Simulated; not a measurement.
# S: a trial structure relaxed, part 2 of 3

Aim: relax S from this start, F type (C2/c, No. 15), and see where it ends.

DFT PBE, scalar-relativistic, plane waves, PAW. Earlier steps stand in the parts before.

### Step 4. Full relaxation (candidate A)

Input file input.yaml:

```yaml
crystal:
  lattice:
    - [2.175313404, -2.1559148814, 0.0]
    - [2.175313404, 2.1559148814, 0.0]
    - [-1.7641154024, 0.0, 5.4484114418]
  atoms:
    - { symbol: S, position: [0.5704616318, 0.5704616318, 0.1736043851] }
    - { symbol: S, position: [0.4295383682, 0.4295383682, 0.8263956149] }
basis:
  ecutwfc: 420
kpoints:
  mp_grid: { grid: [10, 10, 6] }
hamiltonian:
  xc: pbe
scf:
  occupations: { method: gaussian, width: 0.02 }
output:
  forces: true
  stress: true
  eigenvalues: true
relax:
  adjacent_minimum: "off"
  f_tol: 0.01
  max_steps: 80
  cell: { stress_tol: 0.05 }
```

The program printed:

```text
Warning: RAYON_NUM_THREADS=1 ignored (pool sized by the plan → 1); use --threads N
Engine: dft, x86_64-unknown-linux-gnu
Pseudopotentials: kind: paw
Pseudopotential: S, paw, valence charge 6, recommended cutoff 420 eV (normal), S.paw
Functional definition: PBE
  parameter kappa = 0.804
  parameter beta = 0.06672455060314922
  exchange = pbe_x(kappa = kappa, mu = beta*pi^2/3)
  correlation = pbe_c(beta = beta)
Crystal: 2 atoms, lattice volume = 51.104 Å³
Basis set: ecut = 420 eV, 997 PW (Γ), exchange–correlation on 48×48×80 points (8 copies of the dense FFT grid, shifted against one another)
Bands: 10, of which v1, the nominal top of the filled ones, is band 6 counted from 1 (5 counted from 0)
Symmetry: 4 space group operations
Space group: C2/m (ITA 12), of the structure as read, at distance tolerance 3.7e-5 Å
k-points: 172 of 600
Non-local potential: S, projectors of the file, l = 0: 2, l = 1: 2, l = 2: 2
PAW form: soft (Blöchl's): semilocal exchange-correlation on the pseudo side does not see the compensation charge
PAW one-centre angular grid: S, 110 points (default); XC on 64 Gauss nodes
Initial density: superposition of atomic densities (neutral atoms: chi_scale 0, normalization atom), corrected by the library's trained network
Initial wavefunctions: pseudopotential atomic-orbital guess
Functional: x = pbe(κ = 0.804, μ = 0.2195149727645171), c = pbe(β = 0.06672455060314922)
SCF iter   1: F=—  HF=-1803.738291 eV  |F-HF|=—  |Δ(HF+E_count)|=         —  Δρ=5.66e-3  dr2=3.24e-2  ethr=1.77e-3  ⟨swp⟩=6.1  Hψ=13593  notcnv=0
preconditioner: auto → none  [insulator: Δε(μ)=0.260 eV  Ē_g=11.516 eV  σ=0.020 eV  W_gap=1.00  n_scr=6 (ndim 8)  ℏωp=18.0 eV  f_vac=0.027  D(μ)=0.00/eV (n_scr^D=0)  ε∞_Penn≈3.4]
SCF iter   2: F=—  HF=-1803.726446 eV  |F-HF|=—  |Δ(HF+E_count)|=   1.18e-2  Δρ=1.69e-3  dr2=2.27e-3  ethr=2.70e-4  ⟨swp⟩=3.0  Hψ=4143  notcnv=0  defer=48
SCF iter   3: F=—  HF=-1803.726093 eV  |F-HF|=—  |Δ(HF+E_count)|=   3.53e-4  Δρ=7.95e-4  dr2=1.75e-4  ethr=1.89e-5  ⟨swp⟩=2.0  Hψ=2901  notcnv=0  defer=48
SCF iter   4: F=—  HF=-1803.726324 eV  |F-HF|=—  |Δ(HF+E_count)|=   2.30e-4  Δρ=1.60e-4  dr2=8.40e-6  ethr=1.46e-6  ⟨swp⟩=2.3  Hψ=2545  notcnv=0  defer=48
SCF iter   5: F=—  HF=-1803.726410 eV  |F-HF|=—  |Δ(HF+E_count)|=   8.61e-5  Δρ=1.71e-5  dr2=1.16e-7  ethr=7.00e-8  ⟨swp⟩=2.1  Hψ=2412  notcnv=0  defer=48
SCF iter   6: F=-1803.726410 eV  HF=-1803.726410 eV  |F-HF|=3.16e-9  |Δ(HF+E_count)|=   1.80e-7  Δρ=2.60e-6  dr2=1.88e-9  ethr=8.33e-10  ⟨swp⟩=6.1  Hψ=8452  notcnv=0
SCF 1 converged in 6 iterations: F = -1803.726410 eV  dr2 = 1.88e-9
relax step   1: F+E_penalty+E_count = -1803.72641015 eV  Δ(F+E_penalty+E_count) = +0.000e0 eV  max|allowed force component| = 2.993e-2 eV/Å  Δτ_max = 0.0000 Å  P = +0.406 GPa  Ω = 51.104 Å³  (6 SCF iters, dr2 threshold 1.00e-7 eV, accepted)
Crystal: 2 atoms, lattice volume = 52.049 Å³
Basis set: ecut = 420 eV, 1031 PW (Γ), exchange–correlation on 48×48×80 points (8 copies of the dense FFT grid, shifted against one another)
Initial density: handed on by an earlier stage of this run
Initial wavefunctions: those handed on with the density
iter 1 solved again at ethr=3.42e-6 eV; its pass at ethr=3.10e-3 eV (dr2=4.10e-4 eV) is discarded
SCF iter   1: F=—  HF=-1803.727262 eV  |F-HF|=—  |Δ(HF+E_count)|=         —  Δρ=4.73e-4  dr2=2.42e-4  ethr=3.42e-6  ⟨swp⟩=2.2  Hψ=14107  notcnv=0
preconditioner: auto → none  [insulator: Δε(μ)=0.254 eV  Ē_g=11.450 eV  σ=0.020 eV  W_gap=1.00  n_scr=6 (ndim 8)  ℏωp=17.8 eV  f_vac=0.030  D(μ)=0.00/eV (n_scr^D=0)  ε∞_Penn≈3.4]
SCF iter   2: F=—  HF=-1803.727215 eV  |F-HF|=—  |Δ(HF+E_count)|=   4.76e-5  Δρ=2.39e-4  dr2=3.25e-5  ethr=2.02e-6  ⟨swp⟩=2.0  Hψ=2344  notcnv=0
SCF iter   3: F=—  HF=-1803.727283 eV  |F-HF|=—  |Δ(HF+E_count)|=   6.80e-5  Δρ=1.07e-4  dr2=4.97e-6  ethr=2.71e-7  ⟨swp⟩=2.2  Hψ=2279  notcnv=0
SCF iter   4: F=—  HF=-1803.727285 eV  |F-HF|=—  |Δ(HF+E_count)|=   2.35e-6  Δρ=3.31e-5  dr2=5.05e-7  ethr=4.14e-8  ⟨swp⟩=2.1  Hψ=2626  notcnv=0
SCF iter   5: F=-1803.727286 eV  HF=-1803.727286 eV  |F-HF|=1.06e-8  |Δ(HF+E_count)|=   3.16e-7  Δρ=4.62e-6  dr2=1.00e-8  ethr=1.67e-9  ⟨swp⟩=5.7  Hψ=8528  notcnv=0
SCF 2 converged in 5 iterations: F = -1803.727286 eV  dr2 = 1.00e-8
relax step   2: F+E_penalty+E_count = -1803.72728558 eV  Δ(F+E_penalty+E_count) = -8.754e-4 eV  max|allowed force component| = 2.930e-2 eV/Å  Δτ_max = 0.0051 Å  P = -0.041 GPa  Ω = 52.049 Å³  energy of the carried Pulay correction = -2.685e-5 eV  (5 SCF iters, dr2 threshold 2.00e-7 eV, accepted)
Crystal: 2 atoms, lattice volume = 51.922 Å³
Basis set: ecut = 420 eV, 1021 PW (Γ), exchange–correlation on 48×48×80 points (8 copies of the dense FFT grid, shifted against one another)
iter 1 solved again at ethr=1.43e-7 eV; its pass at ethr=3.10e-3 eV (dr2=1.72e-5 eV) is discarded
SCF iter   1: F=—  HF=-1803.727451 eV  |F-HF|=—  |Δ(HF+E_count)|=         —  Δρ=1.45e-4  dr2=1.09e-5  ethr=1.43e-7  ⟨swp⟩=3.1  Hψ=14753  notcnv=0
preconditioner: auto → none  [insulator: Δε(μ)=0.258 eV  Ē_g=11.457 eV  σ=0.020 eV  W_gap=1.00  n_scr=6 (ndim 8)  ℏωp=17.9 eV  f_vac=0.029  D(μ)=0.00/eV (n_scr^D=0)  ε∞_Penn≈3.4]
SCF iter   2: F=—  HF=-1803.727520 eV  |F-HF|=—  |Δ(HF+E_count)|=   6.98e-5  Δρ=6.90e-5  dr2=1.51e-6  ethr=9.08e-8  ⟨swp⟩=2.0  Hψ=2286  notcnv=0
SCF iter   3: F=—  HF=-1803.727520 eV  |F-HF|=—  |Δ(HF+E_count)|=   1.29e-7  Δρ=3.52e-5  dr2=2.66e-7  ethr=1.26e-8  ⟨swp⟩=2.2  Hψ=2318  notcnv=0
SCF iter   4: F=-1803.727521 eV  HF=-1803.727521 eV  |F-HF|=2.83e-8  |Δ(HF+E_count)|=   1.61e-7  Δρ=1.52e-5  dr2=5.25e-8  ethr=1.34e-9  ⟨swp⟩=5.0  Hψ=7861  notcnv=0
SCF 3 converged in 4 iterations: F = -1803.727521 eV  dr2 = 5.25e-8
relax step   3: F+E_penalty+E_count = -1803.72752069 eV  Δ(F+E_penalty+E_count) = -2.351e-4 eV  max|allowed force component| = 1.114e-2 eV/Å  Δτ_max = 0.0010 Å  P = +0.019 GPa  Ω = 51.922 Å³  energy of the carried Pulay correction = -2.328e-5 eV  (4 SCF iters, dr2 threshold 1.60e-7 eV, accepted)
[... from here on, the SCF cycles and remarks between the steps are left out ...]
relax step   4: F+E_penalty+E_count = -1803.72773944 eV  Δ(F+E_penalty+E_count) = -2.187e-4 eV  max|allowed force component| = 1.458e-2 eV/Å  Δτ_max = 0.0081 Å  P = +0.021 GPa  Ω = 52.184 Å³  energy of the carried Pulay correction = -3.064e-5 eV  (5 SCF iters, dr2 threshold 4.11e-8 eV, accepted)
relax step   5: F+E_penalty+E_count = -1803.72700696 eV  Δ(F+E_penalty+E_count) = +7.325e-4 eV  max|allowed force component| = 1.411e-1 eV/Å  Δτ_max = 0.0133 Å  P = -0.259 GPa  Ω = 52.261 Å³  energy of the carried Pulay correction = -3.280e-5 eV  (5 SCF iters, dr2 threshold 3.41e-8 eV, rejected (line search))
relax step   6: F+E_penalty+E_count = -1803.72779979 eV  Δ(F+E_penalty+E_count) = -6.035e-5 eV  max|allowed force component| = 2.302e-3 eV/Å  Δτ_max = 0.0029 Å  P = -0.000 GPa  Ω = 52.218 Å³  energy of the carried Pulay correction = -3.160e-5 eV  (7 SCF iters, accepted)
relax step   7: F+E_penalty+E_count = -1803.72800731 eV  Δ(F+E_penalty+E_count) = -2.075e-4 eV  max|allowed force component| = 1.718e-3 eV/Å  Δτ_max = 0.0179 Å  P = -0.001 GPa  Ω = 52.687 Å³  energy of the carried Pulay correction = -4.471e-5 eV  (7 SCF iters, accepted)
relax step   8: F+E_penalty+E_count = -1803.72803871 eV  Δ(F+E_penalty+E_count) = -3.140e-5 eV  max|allowed force component| = 3.147e-3 eV/Å  Δτ_max = 0.0059 Å  P = -0.012 GPa  Ω = 52.791 Å³  energy of the carried Pulay correction = -4.757e-5 eV  (6 SCF iters, accepted)
relax step   9: F+E_penalty+E_count = -1803.72807827 eV  Δ(F+E_penalty+E_count) = -3.956e-5 eV  max|allowed force component| = 1.041e-2 eV/Å  Δτ_max = 0.0080 Å  P = -0.028 GPa  Ω = 52.858 Å³  energy of the carried Pulay correction = -4.943e-5 eV  (4 SCF iters, dr2 threshold 9.33e-9 eV, accepted)
relax step  10: F+E_penalty+E_count = -1803.72813491 eV  Δ(F+E_penalty+E_count) = -5.664e-5 eV  max|allowed force component| = 1.306e-2 eV/Å  Δτ_max = 0.0109 Å  P = -0.037 GPa  Ω = 52.845 Å³  energy of the carried Pulay correction = -4.908e-5 eV  (4 SCF iters, dr2 threshold 2.72e-8 eV, accepted)
relax step  11: F+E_penalty+E_count = -1803.72820847 eV  Δ(F+E_penalty+E_count) = -7.356e-5 eV  max|allowed force component| = 4.447e-3 eV/Å  Δτ_max = 0.0151 Å  P = -0.024 GPa  Ω = 52.666 Å³  energy of the carried Pulay correction = -4.411e-5 eV  (4 SCF iters, dr2 threshold 3.60e-8 eV, accepted)
relax step  12: F+E_penalty+E_count = -1803.72776745 eV  Δ(F+E_penalty+E_count) = +4.410e-4 eV  max|allowed force component| = 4.345e-2 eV/Å  Δτ_max = 0.0086 Å  P = +0.010 GPa  Ω = 52.210 Å³  energy of the carried Pulay correction = -3.139e-5 eV  (6 SCF iters, dr2 threshold 1.02e-8 eV, rejected (line search))
relax step  13: F+E_penalty+E_count = -1803.72826312 eV  Δ(F+E_penalty+E_count) = -5.465e-5 eV  max|allowed force component| = 6.951e-3 eV/Å  Δτ_max = 0.0061 Å  P = -0.018 GPa  Ω = 52.369 Å³  energy of the carried Pulay correction = -3.582e-5 eV  (7 SCF iters, accepted)
relax step  14: F+E_penalty+E_count = -1803.72827465 eV  Δ(F+E_penalty+E_count) = -1.153e-5 eV  max|allowed force component| = 1.455e-2 eV/Å  Δτ_max = 0.0033 Å  P = +0.011 GPa  Ω = 52.305 Å³  energy of the carried Pulay correction = -3.404e-5 eV  (4 SCF iters, dr2 threshold 8.91e-9 eV, accepted)
relax step  15: F+E_penalty+E_count = -1803.72829316 eV  Δ(F+E_penalty+E_count) = -1.851e-5 eV  max|allowed force component| = 3.493e-3 eV/Å  Δτ_max = 0.0036 Å  P = +0.007 GPa  Ω = 52.126 Å³  energy of the carried Pulay correction = -2.902e-5 eV  (4 SCF iters, dr2 threshold 1.35e-8 eV, accepted)
Initial wavefunctions: pseudopotential atomic-orbital guess (no wavefunctions were taken with the density)
iter 1 solved again at ethr=1.29e-6 eV; its pass at ethr=3.10e-3 eV (dr2=1.55e-4 eV) is discarded
SCF iter   1: F=—  HF=-1803.728335 eV  |F-HF|=—  |Δ(HF+E_count)|=         —  Δρ=2.18e-5  dr2=3.41e-8  ethr=1.29e-6  ⟨swp⟩=3.0  Hψ=18197  notcnv=0
eigensolver tolerance schedule: the retry pair's looser diagonalisation over-reported the residual by 4550.05 of it (diagonalisation noise at an unbounded share of the residual, at the tolerance the schedule requests for it); recorded, not acted on — ethr = c·dr2/N_el stays at c = 1.0e-1
preconditioner: auto → none  [insulator: Δε(μ)=0.291 eV  Ē_g=11.451 eV  σ=0.020 eV  W_gap=1.00  n_scr=10 (ndim 8)  ℏωp=17.8 eV  f_vac=0.024  D(μ)=0.00/eV (n_scr^D=0)  ε∞_Penn≈3.4]
SCF iter   2: F=—  HF=-1803.728367 eV  |F-HF|=—  |Δ(HF+E_count)|=   3.18e-5  Δρ=1.16e-5  dr2=8.24e-9  ethr=2.84e-10  ⟨swp⟩=2.5  Hψ=2999  notcnv=0
SCF iter   3: F=—  HF=-1803.728367 eV  |F-HF|=—  |Δ(HF+E_count)|=   1.52e-7  Δρ=2.62e-6  dr2=9.30e-10  ethr=6.87e-11  ⟨swp⟩=2.0  Hψ=2752  notcnv=0
SCF iter   4: F=—  HF=-1803.728367 eV  |F-HF|=—  |Δ(HF+E_count)|=   7.37e-9  Δρ=4.35e-7  dr2=1.03e-10  ethr=7.75e-12  ⟨swp⟩=2.0  Hψ=2752  notcnv=0
SCF iter   5: F=—  HF=-1803.728367 eV  |F-HF|=—  |Δ(HF+E_count)|=  9.78e-12  Δρ=2.38e-7  dr2=2.34e-11  ethr=1.00e-12  ⟨swp⟩=6.0  Hψ=7116  notcnv=0
SCF iter   6: F=-1803.728367 eV  HF=-1803.728367 eV  |F-HF|=2.27e-13  |Δ(HF+E_count)|=  2.27e-12  Δρ=2.37e-8  dr2=1.67e-13  ethr=1.00e-12  ⟨swp⟩=5.8  Hψ=6835  notcnv=0
SCF 16 converged in 6 iterations: F = -1803.728367 eV  dr2 = 1.67e-13
relax step  16: F+E_penalty+E_count = -1803.72836738 eV  Δ(F+E_penalty+E_count) = -7.422e-5 eV  max|allowed force component| = 3.402e-3 eV/Å  Δτ_max = 0.0000 Å  P = +0.010 GPa  Ω = 52.126 Å³  stress off target by 2.48e-2 GPa  SCF on the basis re-selected at this cell (its energy is not comparable with the rows above)  (6 SCF iters)
basis re-selected at this cell: Δ(F+E_penalty+E_count) = -7.422e-5 eV, ΔP = +0.003 GPa vs the last step (what re-selecting the basis moved, of the pressure what is left beyond the Pulay correction that the steps carried, after the strain that the cell walked since its last selection, with what the two solves' SCF thresholds leave and, on support functions, any second-order correction that the steps lacked; it is no measure of the basis error at this ecutwfc). This SCF's stress stands 2.48e-2 GPa from its target on what of the cell is left free (relax.cell.stress_tol is 5.00e-2 GPa) and its largest allowed force component is 3.40e-3 eV/Å (relax.f_tol is 1.00e-2 eV/Å): within both
SCF converged after 6 iterations
Free energy (F): -1803.728367 eV
Harris-Foulkes:  -1803.728367 eV  (|F-HF|=2.27e-13)
Internal energy: -1803.728367 eV  (E = F + TS)
E sigma→0 (E₀):  -1803.728367 eV
Fermi energy:    3.274654 eV
--- Per-component energies (eV) ---
  E_band       = -37.733464
  E_kinetic    = 209.998005
  E_local      = -359.137832  (includes V_loc(G=0)·N_el)
  E_nonlocal   = 58.041669
  E_hartree    = 117.469494
  E_xc         = -191.816568
  E_vxc        = -171.597885  (∫ρ·V_xc dr)
  E_paw        = -1200.538973  (= ΣΔE_a)
  E_vpaw       = -9.976409  (= ΣTr[D̂ρ^β])
  E_aug_tail   = 0.000003  (compensation charges beyond the density's cutoff)
  E_ewald      = -437.744165
  E_smearing   = -0.000000  (= −TS)
  E_closure    = 0.000000  (closes the sum)
  Σ components = -1803.728367   (vs F -1803.728367, Δ=0.00e0)
--- Forces (eV/Å), atoms counted from 1 ---
  atom   1  S      0.00139065     0.00000000     0.00340221
  atom   2  S     -0.00139065     0.00000000    -0.00340221
  max |Σ_I F_I| component: 2.17e-19 eV/Å
--- Stress (GPa, compression-positive) ---
        0.003072       0.000000       0.004892
        0.000000       0.003981       0.000000
        0.004892       0.000000       0.023676
  P = ⅓ Tr σ = 0.0102 GPa (0.102 kbar)
--- Band table (eV; the first three rows and the last of 172) ---
  k-point 0: bands = ["-13.1153", "-7.6290", "-2.4672", "1.7498", "1.7503", "5.1950", "5.1955", "8.0279", "8.9100", "10.4194"]
  k-point 1: bands = ["-13.1058", "-7.7076", "-2.2605", "1.7395", "1.7399", "5.2294", "5.2298", "7.0731", "8.9680", "10.3752"]
  k-point 2: bands = ["-13.0864", "-7.8553", "-1.8240", "1.7190", "1.7195", "5.2987", "5.2991", "5.8546", "8.9201", "10.2935"]
  k-point 171: bands = ["-11.5881", "-5.7792", "-1.7033", "-1.6194", "-0.5032", "1.8208", "2.1238", "7.6588", "8.5265", "10.2142"]
--- Relaxed structure (15 steps of the walk, 13 accepted, 1 SCFs on fresh bases) ---
  F+E_penalty+E_count = -1803.72836738 eV   max|allowed force component| = 3.402e-3 eV/Å   (the final SCF, on the basis selected at the relaxed cell)
  cell:  # Å, volume = 52.1264 Å³
    - [2.1770595549266454, -2.1781584799178173, -0.0781765185096764]
    - [2.1770595549266454, 2.1781584799178173, -0.0781765185096764]
    - [-1.9613367539918831, 0.0, 5.566694289098505]
  atoms:
    - { symbol: S, position: [0.585385104180776, 0.585385104180776, 0.17234795971657765] }
    - { symbol: S, position: [0.41461489581922384, 0.41461489581922384, 0.8276520402834224] }
```

It took 41 s on 1 thread of an x86-64 CPU, shared host; peak memory 0.44 GiB.

Step by step:

```
step  E - E(step 1) (eV/cell)  largest force component (eV/Å)  pressure (GPa)  volume (Å³)
   1                   0.0000                          0.0299            0.41        51.10
   2                  -0.0009                          0.0293           -0.04        52.05
   3                  -0.0011                          0.0111            0.02        51.92
   4                  -0.0013                          0.0146            0.02        52.18
   5                  -0.0006                          0.1411           -0.26        52.26
   6                  -0.0014                          0.0023            0.00        52.22
   7                  -0.0016                          0.0017            0.00        52.69
   8                  -0.0016                          0.0031           -0.01        52.79
   9                  -0.0017                          0.0104           -0.03        52.86
  10                  -0.0017                          0.0131           -0.04        52.85
  11                  -0.0018                          0.0044           -0.02        52.67
  12                  -0.0014                          0.0435            0.01        52.21
  13                  -0.0019                          0.0070           -0.02        52.37
  14                  -0.0019                          0.0145            0.01        52.31
  15                  -0.0019                          0.0035            0.01        52.13
  16                  -0.0020                          0.0034            0.01        52.13
```

Step 1 is the start. Step 16 repeats the geometry before it on a plane-wave basis chosen anew for that cell, so its energy need not be comparable with the rows above. The walk judges its steps with a correction for the finite basis (Pulay term) that this column leaves out, so accepted steps can climb here and lower ones be refused.

Lengths and angles in the start's conventional setting:

|  | before | after | change |
| --- | --- | --- | --- |
| a (Å) | 4.351 | 4.357 | +0.1 % |
| b (Å) | 4.312 | 4.356 | +1.0 % |
| c (Å) | 5.727 | 5.902 | +3.1 % |
| β (°) | 107.94 | 111.47 | +3.3 % |
| volume (Å³/atom) | 25.55 | 26.06 | +2.0 % |
| shortest distance (Å) | 1.892 | 1.893 | +0.1 % |
| space group (0.01 Å) | C2/m | C2/m | same |

The run keeps the 4 symmetry operations of the start, so it could not have lowered the symmetry.

(Continued in part 3 of 3.)
